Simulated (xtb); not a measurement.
**GFN1-xTB run of C4H6Br+ (SMILES C=C[CH+]CBr)**

What is the energy change on altering one bond length of C4H6Br+ at GFN1-xTB? 

The calculation is run with xtb 6.7.1.

2 further runs of the same task are left out: 2 set aside as unsound or not needed.

**1. The system as given**

C4H6Br+: 11 atoms, total charge +1, spin state singlet. As SMILES, `C=C[CH+]CBr`. The shape is that of a GFN2-xTB optimisation. This is one conformer, not always the lowest.

Bond lengths: C1–C2 1.350 Å, C2–C3 1.413 Å, C3–C4 1.464 Å, C4–Br5 1.985 Å, C1–H6 1.080 Å, C1–H7 1.079 Å, C2–H8 1.083 Å, C3–H9 1.087 Å, C4–H10 1.088 Å, C4–H11 1.088 Å. Some angles: C1–C2–C3 121.5°, C2–C3–C4 124.2°, C3–C4–Br5 83.6°, C1–C2–H8 120.3°, C3–C2–H8 118.2°, C2–C1–H6 122.0°, C2–C1–H7 121.2°, C2–C3–H9 118.1°, C4–C3–H9 117.5°, C3–C4–H10 117.5°.

**2. Energy and forces at GFN1-xTB**

start.xyz

```xyz
11

C     -0.00122000     1.82449000     0.85986000
C      0.35092000     0.81446000     0.03657000
C     -0.20592000    -0.47672000     0.17230000
C      0.19885000    -1.63459000    -0.62709000
Br    -1.42519000    -1.19500000    -1.68094000
H     -0.75408000     1.70414000     1.62471000
H      0.47381000     2.79069000     0.79499000
H      1.09888000     0.97123000    -0.73123000
H     -0.91112000    -0.64754000     0.98158000
H      1.08554000    -1.52999000    -1.24809000
H      0.08952000    -2.62118000    -0.18266000
```

Started as:

```console
xtb start.xyz --gfn 1 --grad -c 1 -u 0 -P 1 | tee run.log
```

What it wrote:

```text
* xtb version 6.7.1
[...]
          :  # basis functions                  38          :
[...]
          :  # electrons                        28          :
[...]
          :  Hamiltonian                  GFN1-xTB          :
[...]
          :  net charge                          1          :
          :  unpaired electrons                  0          :
[...]
   *** convergence criteria satisfied after 12 iterations ***
[...]
         ::                     SUMMARY                     ::
         :::::::::::::::::::::::::::::::::::::::::::::::::::::
         :: total energy             -15.012409506950 Eh    ::
         :: gradient norm              0.013276349286 Eh/a0 ::
         :: HOMO-LUMO gap              2.647289647940 eV    ::
         ::.................................................::
         :: SCC energy               -15.207508423628 Eh    ::
         :: -> electrostatic           0.117889730268 Eh    ::
         :: repulsion energy           0.199017511379 Eh    ::
         :: dispersion energy         -0.003918594701 Eh    ::
         :: halogen bond corr.         0.000000000000 Eh    ::
         :: add. restraining           0.000000000000 Eh    ::
         :: total charge               1.000000000000 e     ::
         :::::::::::::::::::::::::::::::::::::::::::::::::::::
[...]
        14        2.0000           -0.6729666             -18.3124 (HOMO)
        15                         -0.5756805             -15.6651 (LUMO)
[...]
     #   Z sym  total        # sym  WBO       # sym  WBO       # sym  WBO
 ---------------------------------------------------------------------------
     1   6      3.906 --     2      1.704     6      0.973     7      0.970
                             5      0.116     3      0.112
     2   6      3.985 --     1      1.704     3      1.281     8      0.962
     3   6      3.846 --     2      1.281     4      1.108     9      0.966
                             5      0.368     1      0.112
     4   6      3.899 --     3      1.108    10      0.973    11      0.968
                             5      0.817
     5  35      1.345 --     4      0.817     3      0.368     1      0.116
     6   1      0.992 --     1      0.973
     7   1      0.991 --     1      0.970
     8   1      0.990 --     2      0.962
     9   1      0.994 --     3      0.966
    10   1      0.993 --     4      0.973
[...]
          | TOTAL ENERGY              -15.012409506950 Eh   |
          | GRADIENT NORM               0.013276349286 Eh/α |
          | HOMO-LUMO GAP               2.647289647940 eV   |
           -------------------------------------------------
[...]
```

Standard error:

```text
normal termination of xtb
```

Wall time 0.026 s (1 thread of Arm Neoverse V1, shared host).

**3. The distorted shape at the same level**

start.xyz

```xyz
11

C      0.21033300     1.87573400     0.61708400
C      0.56247300     0.86570400    -0.20620600
C      0.00563300    -0.42547600    -0.07047600
C      0.41040300    -1.58334600    -0.86986600
Br    -1.21363700    -1.14375600    -1.92371600
H     -0.54252700     1.75538400     1.38193400
H      0.68536300     2.84193400     0.55221400
H      1.31043300     1.02247400    -0.97400600
H     -0.91112000    -0.64754000     0.98158000
H      1.29709300    -1.47874600    -1.49086600
H      0.30107300    -2.56993600    -0.42543600
```

Started as:

```console
xtb -c 1 --json --grad --gfn 1 -P 1 -- start.xyz > out.txt 2> xtb.err
```

What it wrote:

```text
* xtb version 6.7.1
[...]
          :  # basis functions                  38          :
[...]
          :  # electrons                        28          :
[...]
          :  Hamiltonian                  GFN1-xTB          :
[...]
          :  net charge                          1          :
          :  unpaired electrons                  0          :
[...]
   *** convergence criteria satisfied after 12 iterations ***
[...]
         ::                     SUMMARY                     ::
         :::::::::::::::::::::::::::::::::::::::::::::::::::::
         :: total energy             -14.976032143597 Eh    ::
         :: gradient norm              0.117039796135 Eh/a0 ::
         :: HOMO-LUMO gap              2.674611959561 eV    ::
         ::.................................................::
         :: SCC energy               -15.155166945368 Eh    ::
         :: -> electrostatic           0.116080300226 Eh    ::
         :: repulsion energy           0.183241821545 Eh    ::
         :: dispersion energy         -0.004107019774 Eh    ::
         :: halogen bond corr.         0.000000000000 Eh    ::
         :: add. restraining           0.000000000000 Eh    ::
         :: total charge               1.000000000000 e     ::
         :::::::::::::::::::::::::::::::::::::::::::::::::::::
[...]
        14        2.0000           -0.6707244             -18.2513 (HOMO)
        15                         -0.5724342             -15.5767 (LUMO)
[...]
     #   Z sym  total        # sym  WBO       # sym  WBO       # sym  WBO
 ---------------------------------------------------------------------------
     1   6      3.910 --     2      1.712     6      0.973     7      0.970
                             5      0.114     3      0.111
     2   6      3.986 --     1      1.712     3      1.279     8      0.954
     3   6      3.817 --     2      1.279     4      1.110     9      0.929
                             5      0.372     1      0.111
     4   6      3.901 --     3      1.110    11      0.968    10      0.967
                             5      0.818
     5  35      1.347 --     4      0.818     3      0.372     1      0.114
     6   1      0.995 --     1      0.973
     7   1      0.991 --     1      0.970
     8   1      0.990 --     2      0.954
     9   1      0.987 --     3      0.929
    10   1      0.993 --     4      0.967
[...]
          | TOTAL ENERGY              -14.976032143597 Eh   |
          | GRADIENT NORM               0.117039796135 Eh/α |
          | HOMO-LUMO GAP               2.674611959561 eV   |
           -------------------------------------------------
[...]
```

Standard error:

```text
normal termination of xtb
```

It took 0.026 s on 1 thread of Arm Neoverse V1, shared host.

**4. Outcome**

At GFN1-xTB:

| quantity | value |
| --- | --- |
| first shape: total energy | -15.01241 Eh |
| first shape: HOMO energy | -18.31 eV |
| first shape: LUMO energy | -15.67 eV |
| first shape: HOMO–LUMO gap | 2.65 eV |
| first shape: dispersion energy | -10.29 kJ/mol |
| first shape: largest force on an atom | 0.505 eV/Å |
| distorted shape: total energy | -14.97603 Eh |
| distorted shape: HOMO energy | -18.25 eV |
| distorted shape: LUMO energy | -15.58 eV |
| distorted shape: HOMO–LUMO gap | 2.67 eV |
| distorted shape: dispersion energy | -10.78 kJ/mol |
| distorted shape: largest force on an atom | 4.575 eV/Å |
| energy change with the C3–H9 bond stretched from 1.087 to 1.413 Å | 0.990 eV |

What this shows: With the C3–H9 bond stretched from 1.087 to 1.413 Å the energy rises by 0.99 eV (95.5 kJ/mol). The first shape isn't relaxed at this level, so the change isn't measured from a minimum. The largest force (first shape) is 0.50 eV/Å: the shape isn't a stationary point for this species at this level. Mulliken charges (distorted shape) run from -0.01 on C2 to +0.13 on C3.
